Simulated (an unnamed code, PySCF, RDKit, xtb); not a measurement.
# BCSF: a search for the lowest isomer, part 2 of 2

Given the formula BCSF and nothing else, which arrangement of the atoms is the most stable in the gas at 298.15 K, and what are its properties?

xtb, the unnamed code and PySCF; isolated molecules.

## Step 12: Putting it together

Energies in kcal/mol from c545at; G adds the thermal terms to the CCSD(T)/def2-TZVPP energy. The columns left of the relaxed level are at the tight-binding geometries.

| label | SMILES | spin | r2SCAN-D4/def2-SVP | PBE0-D4/def2-TZVP | HF/def2-TZVPP | MP2/def2-TZVPP | CCSD(T)/def2-TZVPP | G | share at equilibrium | T1 |
| --- | --- | --- | --- | --- | --- | --- | --- | --- | --- | --- |
| c545at | FB=C=S | triplet | 0.0 | 0.0 | 0.0 | 0.0 | 0.0 | 0.0 | 99.7 % | 0.019 |
| c373 | [F][B]1[C][S]1 ‡ | singlet | 18.1 | 12.0 | 17.3 | 5.2 | 4.2 | 3.4 | 0.3 % | 0.019 |
| c545a | FB=C=S | singlet | 22.2 | 20.0 | 27.6 | 13.2 | 12.4 | 12.7 | < 0.1 % | 0.017 |

‡ marks the bonded skeleton alone, with all bonds drawn single: no Lewis structure was assigned that passes a check against the bond lengths.

Lowest found: c545at, `FB=C=S`, a triplet of point group C∞v. Bond lengths: C1–B2 1.367 Å, B2–F3 1.287 Å, C1–S4 1.569 Å. Angles: C1–B2–F3 180.0°, B2–C1–S4 180.0°.

```xyz
4

C     0.0000    0.0000   -0.6131
B     0.0000    0.0000    0.7543
F     0.0000    0.0000    2.0413
S     0.0000    0.0000   -2.1825
```

## Step 13: Density, orbitals and dipole (PBE0/def2-TZVPD)

input.yaml

```yaml
basis:
  gaussian:
    orbitals: def2-TZVPD
crystal:
  periodic: [false, false, false]
  atoms:
    - {symbol: C, position_ang: [0.000000, 0.000000, -0.613114]}
    - {symbol: B, position_ang: [0.000000, 0.000000, 0.754336]}
    - {symbol: F, position_ang: [0.000000, 0.000000, 2.041316]}
    - {symbol: S, position_ang: [0.000000, 0.000000, -2.182538]}
magnetization:
  spin_polarized: true
  initial_magnetization: 2
hamiltonian:
  xc: {name: PBE0}
output: {forces: true, orbitals: {seedname: orbitals}}
```

The run is started by

```sh
$ dft run input.yaml --threads 2 --pin off --max-ram 4350MiB --events-out events.jsonl --progress --plain --runs-dir runs
```

Standard output (excerpt; [...] marks lines left out):

```text
Warning: RAYON_NUM_THREADS=2 ignored (pool sized by the plan → 2); use --threads N
Functional definition: PBE0
  name "PBE0"
[...]
851 factors; their error is unknown
[...]
mean field -15257.87156320 eV, -560.7164377909 hartree, gradient 3.7e-5 eV, S^2 2.013077; 0 other end points of the search recorded, 0 dependent functions left out
[...]
reference -15257.87160859 eV, -560.7164394588 hartree; 19, 17 occupied and 141, 143 virtual orbitals, 851 factors
Total energy: -15257.87160859 eV, -560.7164394588 hartree
Atom 0 at     0.000000     0.000000    -0.613114 Å, force    -0.000000     0.000000    -0.005174 eV/Å
Atom 1 at     0.000000     0.000000     0.754336 Å, force     0.000000    -0.000000     0.000842 eV/Å
Atom 2 at     0.000000     0.000000     2.041316 Å, force    -0.000000     0.000000     0.015344 eV/Å
Atom 3 at     0.000000     0.000000    -2.182538 Å, force     0.000000    -0.000000    -0.011013 eV/Å
Dipole moment:    -0.000000     0.000000     0.198892 e Å
```

It took 4.5 s on 2 threads of Arm Neoverse V1, shared host.

## Step 14: Frequencies after a tight-binding relaxation (GFN2-xTB)

start.xyz

```xyz
4
c545at
C      0.000000     0.000000    -0.613114
B      0.000000     0.000000     0.754336
F      0.000000     0.000000     2.041316
S      0.000000     0.000000    -2.182538
```

The run is started by

```sh
$ xtb start.xyz --gfn 2 --ohess tight --uhf 2
```

Standard output (excerpt; [...] marks lines left out):

```text
* xtb version 6.7.1
[...]
          :  # basis functions                  22          :
[...]
          :  # electrons                        20          :
[...]
          :  Hamiltonian                  GFN2-xTB          :
[...]
          :  net charge                          0          :
          :  unpaired electrons                  2          :
[...]
   *** convergence criteria satisfied after 14 iterations ***
[...]
   *** GEOMETRY OPTIMIZATION CONVERGED AFTER 5 ITERATIONS ***
[...]
   *** convergence criteria satisfied after 3 iterations ***
[...]
         ::                     SUMMARY                     ::
         :::::::::::::::::::::::::::::::::::::::::::::::::::::
         :: total energy             -11.282199222746 Eh    ::
         :: gradient norm              0.000014531274 Eh/a0 ::
         :: HOMO-LUMO gap              4.901212896707 eV    ::
         ::.................................................::
         :: SCC energy               -11.386217721946 Eh    ::
         :: -> isotropic ES            0.032495230235 Eh    ::
         :: -> anisotropic ES          0.001754625310 Eh    ::
         :: -> anisotropic XC         -0.002651772979 Eh    ::
         :: -> dispersion             -0.001934418456 Eh    ::
         :: repulsion energy           0.104018499200 Eh    ::
         :: add. restraining           0.000000000000 Eh    ::
         :: total charge               0.000000000000 e     ::
         :::::::::::::::::::::::::::::::::::::::::::::::::::::
[...]
        11        1.0000           -0.3488101              -9.4916 (HOMO)
        12                         -0.1686938              -4.5904 (LUMO)
[...]
     #   Z          covCN         q      C6AA      α(0)
     1   6          1.884    -0.101    33.915     9.406
     2   5          1.634     0.344    34.943    12.457
     3   9          0.722    -0.195    11.194     3.951
     4  16          0.981    -0.048   141.120    20.092
[...]
molecular dipole:
                 x           y           z       tot (Debye)
 q only:        0.000       0.000       0.050
   full:        0.000       0.000       0.435       1.105
molecular quadrupole (traceless):
[...]
          | TOTAL ENERGY              -11.282199222746 Eh   |
          | TOTAL ENTHALPY            -11.265927815063 Eh   |
          | TOTAL FREE ENERGY         -11.297077360259 Eh   |
          | GRADIENT NORM               0.000014447310 Eh/α |
[...]
```

## Step 15: Electronic excitations (TD-CAM-B3LYP/def2-SVPD)

mol.xyz

```xyz
4

C      0.000000     0.000000    -0.613114
B      0.000000     0.000000     0.754336
F      0.000000     0.000000     2.041316
S      0.000000     0.000000    -2.182538
```

job.py

```python
from pyscf import gto, dft, tdscf

system = gto.Mole()
system.atom = 'mol.xyz'
system.spin = 2
system.max_memory = 3100
system.charge = 0
system.basis = 'def2-svpd'
system.verbose = 3
system.build()

myscf = dft.UKS(system)
myscf.xc = 'cam-b3lyp'
myscf = myscf.density_fit(auxbasis='def2-universal-jkfit')
myscf.grids.level = 2
myscf.max_cycle = 100
myscf.kernel()
if not myscf.converged:
    myscf = myscf.newton().run(myscf.mo_coeff, myscf.mo_occ)

energy = myscf.e_tot
print('Final energy', energy)

td = myscf.TDA()
td.nstates = 5
td.kernel()
td.analyze()
roots = td.e * 27.211386
osc = td.oscillator_strength()
print('state   eV      nm      f')
for i, (w, f) in enumerate(zip(roots, osc), 1):
    print('%3d %9.4f %8.1f %9.5f' % (i, w, 1239.842 / w, f))
```

The run is started by

```sh
$ OMP_NUM_THREADS=2 python job.py
```

Standard output:

```text
WARN: HOMO -0.186402520998832 >= LUMO -0.186402520998841

converged SCF energy = -560.661042086388  <S^2> = 2.0147502  2S+1 = 3.0098174
Final energy -560.6610420863877
Excitation energies (eV)
[3.53641492 3.53641561 3.63338703 4.77389031 4.77389031]

** Excitation energies and oscillator strengths **
state   eV      nm      f
  1    3.5364    350.6   0.00000
  2    3.5364    350.6   0.00000
  3    3.6334    341.2   0.00000
  4    4.7739    259.7   0.01125
  5    4.7739    259.7   0.01125
```

The roots found:

| excited state | energy (eV) | strength |
| --- | --- | --- |
| 1 | 3.536 | 0.0000 |
| 2 | 3.536 | 0.0000 |
| 3 | 3.633 | 0.0000 |
| 4 | 4.774 | 0.0112 |
| 5 | 4.774 | 0.0112 |

## Step 16: The cation at the same geometry (PBE0/def2-TZVPD)

input.yaml, as its differences from that of step 13:

```diff
@@ -10,7 +10,7 @@
     - {symbol: S, position_ang: [0.000000, 0.000000, -2.182538]}
+total_charge: 1
 magnetization:
   spin_polarized: true
-  initial_magnetization: 2
+  initial_magnetization: 1
 hamiltonian:
-  xc: {name: PBE0}
-output: {forces: true, orbitals: {seedname: orbitals}}
+  xc: pbe0
```

The run is started by

```sh
$ dft run input.yaml --threads 2 --pin off --max-ram 4350MiB --events-out events.jsonl --progress --plain --runs-dir runs
```

Standard output:

```text
Warning: RAYON_NUM_THREADS=2 ignored (pool sized by the plan → 2); use --threads N
[... 2 set-up lines as earlier in the session ...]
  parameter a = 0.25
  parameter kappa = 0.804
  parameter beta = 0.06672455060314922
  exchange = (1 - a)*pbe_x(kappa = kappa, mu = beta*pi^2/3) + a*exact_x
  correlation = pbe_c(beta = beta)
851 factors; their error is unknown
mean field evaluation 1: about -15233.3358 eV, gradient 6.3e1 eV
mean field evaluation 2: about -15195.8809 eV, gradient 1.0e2 eV
mean field evaluation 4: about -15248.9016 eV, gradient 5.9e0 eV
mean field evaluation 8: about -15249.0927 eV, gradient 4.3e-2 eV
mean field evaluation 16: about -15249.1344 eV, gradient 5.4e-4 eV
mean field evaluation 32: about -15249.1344 eV, gradient 5.3e-5 eV
mean field -15249.13439372 eV, -560.3953527346 hartree, gradient 5.3e-5 eV, S^2 0.756598; 2 other end points of the search recorded, 0 dependent functions left out
reference -15249.13442502 eV, -560.3953538851 hartree; 18, 17 occupied and 142, 143 virtual orbitals, 851 factors
Total energy: -15249.13442502 eV, -560.3953538851 hartree
```

Wall time 7.5 s (2 threads of Arm Neoverse V1, shared host).

Difference from the parent: 8.74 eV. Only this spin of the product was run; a higher spin can lie lower.

## Step 17: The anion at the same geometry (PBE0/def2-TZVPD)

input.yaml, as its differences from that of step 16:

```diff
@@ -1,4 +1 @@
-basis:
-  gaussian:
-    orbitals: def2-TZVPD
 crystal:
@@ -10,3 +7,6 @@
     - {symbol: S, position_ang: [0.000000, 0.000000, -2.182538]}
-total_charge: 1
+basis:
+  gaussian:
+    orbitals: def2-TZVPD
+total_charge: -1
 magnetization:
@@ -16 +16,3 @@
   xc: pbe0
+scf:
+  lower_state_search: off
```

The run is started by

```sh
$ dft run input.yaml --threads 2 --pin off --max-ram 4350MiB --events-out events.jsonl --progress --plain --runs-dir runs
```

Standard output (excerpt; [...] marks lines left out):

```text
Warning: RAYON_NUM_THREADS=2 ignored (pool sized by the plan → 2); use --threads N
[... 2 set-up lines as earlier in the session ...]
[...]
851 factors; their error is unknown
[...]
mean field -15258.96497952 eV, -560.7566200992 hartree, gradient 3.9e-6 eV, S^2 0.755724; 0 other end points of the search recorded, 0 dependent functions left out
reference -15258.96501686 eV, -560.7566214715 hartree; 19, 18 occupied and 141, 142 virtual orbitals, 851 factors
Total energy: -15258.96501686 eV, -560.7566214715 hartree
Checks for a lower state left out: stability, starts, cluster_reference, orbital_swaps, neighbouring_geometries, increment
```

It took 3.3 s on 2 threads of Arm Neoverse V1, shared host.

Parent less the species with the added electron: 1.09 eV.

## Step 18: The singlet at the same geometry (PBE0/def2-TZVPD)

input.yaml, as its differences from that of step 17:

```diff
@@ -10,9 +10,4 @@
     orbitals: def2-TZVPD
-total_charge: -1
-magnetization:
-  spin_polarized: true
-  initial_magnetization: 1
+total_charge: 0
 hamiltonian:
-  xc: pbe0
-scf:
-  lower_state_search: off
+  xc: {name: PBE0}
```

The run is started by

```sh
$ dft run input.yaml --threads 2 --pin off --max-ram 4350MiB --events-out events.jsonl --progress --plain --runs-dir runs
```

Standard output (excerpt; [...] marks lines left out):

```text
Warning: RAYON_NUM_THREADS=2 ignored (pool sized by the plan → 2); use --threads N
[... 7 set-up lines as earlier in the session ...]
851 factors; their error is unknown
mean field evaluation 1: about -15250.4837 eV, gradient 5.4e1 eV
mean field evaluation 2: about -15237.5239 eV, gradient 8.2e1 eV
mean field evaluation 4: about -15256.8380 eV, gradient 7.6e0 eV
mean field evaluation 8: about -15256.9680 eV, gradient 1.6e-1 eV
mean field evaluation 16: about -15257.0083 eV, gradient 1.0e-5 eV
mean field -15257.00830459 eV, -560.6847136220 hartree, gradient 1.0e-5 eV, S^2 0.000000; 0 other end points of the search recorded, 0 dependent functions left out
reference -15257.00834676 eV, -560.6847151717 hartree; 18, 18 occupied and 142, 142 virtual orbitals, 851 factors
Total energy: -15257.00834676 eV, -560.6847151717 hartree
```

Run time: 2.5 s. Hardware: 2 threads of Arm Neoverse V1, shared host.

It lies 0.86 eV above the triplet.

## Step 19: Stability of the SCF solution (PBE0/def2-SVP)

input.xyz

```xyz
4
CBFS
C      0.000000     0.000000    -0.613114
B      0.000000     0.000000     0.754336
F      0.000000     0.000000     2.041316
S      0.000000     0.000000    -2.182538
```

calc.py

```python
from pyscf import gto, dft

molecule = gto.M(
    atom='input.xyz',
    spin=2,
    charge=0,
    verbose=3,
    basis='def2-svp',
    max_memory=3100,
)

calc0 = dft.UKS(molecule, xc='pbe0')
calc0 = calc0.density_fit(auxbasis='def2-universal-jkfit')
calc0.max_cycle = 100
calc0.grids.level = 3
calc0.kernel()
if not calc0.converged:
    calc0 = calc0.newton().run(calc0.mo_coeff, calc0.mo_occ)

etot = calc0.e_tot
print('Final energy', etot)
mo_i, mo_e, stable_i, stable_e = calc0.stability(internal=True, external=True, return_status=True)
print('stable: internal', stable_i, 'external', stable_e)
```

The run is started by

```sh
$ OMP_NUM_THREADS=2 python calc.py
```

Standard output:

```text
WARN: HOMO -0.200351103793171 >= LUMO -0.200351103793174

converged SCF energy = -560.386874951596  <S^2> = 2.00886  2S+1 = 3.0059008
Final energy -560.3868749515956
<class 'pyscf.df.df_jk.DFUKS'> wavefunction is stable in the internal stability analysis
<class 'pyscf.df.df_jk.DFUKS'> wavefunction is stable in the real -> complex stability analysis
<class 'pyscf.df.df_jk.DFUKS'> wavefunction has an UHF/UKS -> GHF/GKS instability
stable: internal True external False
```

The stability test raises a flag; for an open shell a flag towards a general spinor solution can be the free rotation of the spin.

## Step 20: What came out

What follows sums up all 2 parts.

```
                                                    quantity                                                                              value
                                      lowest structure found                                                               FB=C=S, triplet, C∞v
                                               next finalist                                [F][B]1[C][S]1 ‡, singlet, 3.4 kcal/mol higher in G
                   share at equilibrium, among the finalists                                                                             99.7 %
                                                      funnel  15 starts, 8 minima at GFN2-xTB, 7 screening runs, 1 rescued, 3 relaxed, 3 ranked
harmonic wavenumbers, lowest and highest (PBE0-D4/def2-TZVP)                                                                  196 and 1967 cm⁻¹
                         rotational constants, same geometry                                                                       0.07328 cm⁻¹
                             dipole moment (PBE0/def2-TZVPD)                                                                             0.96 D
        HOMO energy (highest over α and β) (PBE0/def2-TZVPD)                                                                           -6.39 eV
         LUMO energy (lowest over α and β) (PBE0/def2-TZVPD)                                                                           -3.13 eV
                  lowest excitation (TD-CAM-B3LYP/def2-SVPD)                                                                3.54 eV (f = 0.000)
          vertical ionisation energy (to the doublet cation)                                                                            8.74 eV
                                  vertical electron affinity                                                                            1.09 eV
                               vertical singlet less triplet                                                                           +0.86 eV
```

**Reading.** `FB=C=S` comes out lowest. The margin, 3.4 kcal/mol, is modest. r2SCAN-D4/def2-SVP, PBE0-D4/def2-TZVP, HF/def2-TZVPP and MP2/def2-TZVPP already put its bonding pattern lowest among the structures in one piece. The closed-shell singlet of the same pattern is poorly described by one determinant, so the gap to it is too large. The stability test raises a flag; for an open shell a flag towards a general spinor solution can be the free rotation of the spin. Lowest found is not proven lowest: the search is finite, and each finalist counts with one conformer.

‡ marks the bonded skeleton alone, with all bonds drawn single: no Lewis structure was assigned that passes a check against the bond lengths.
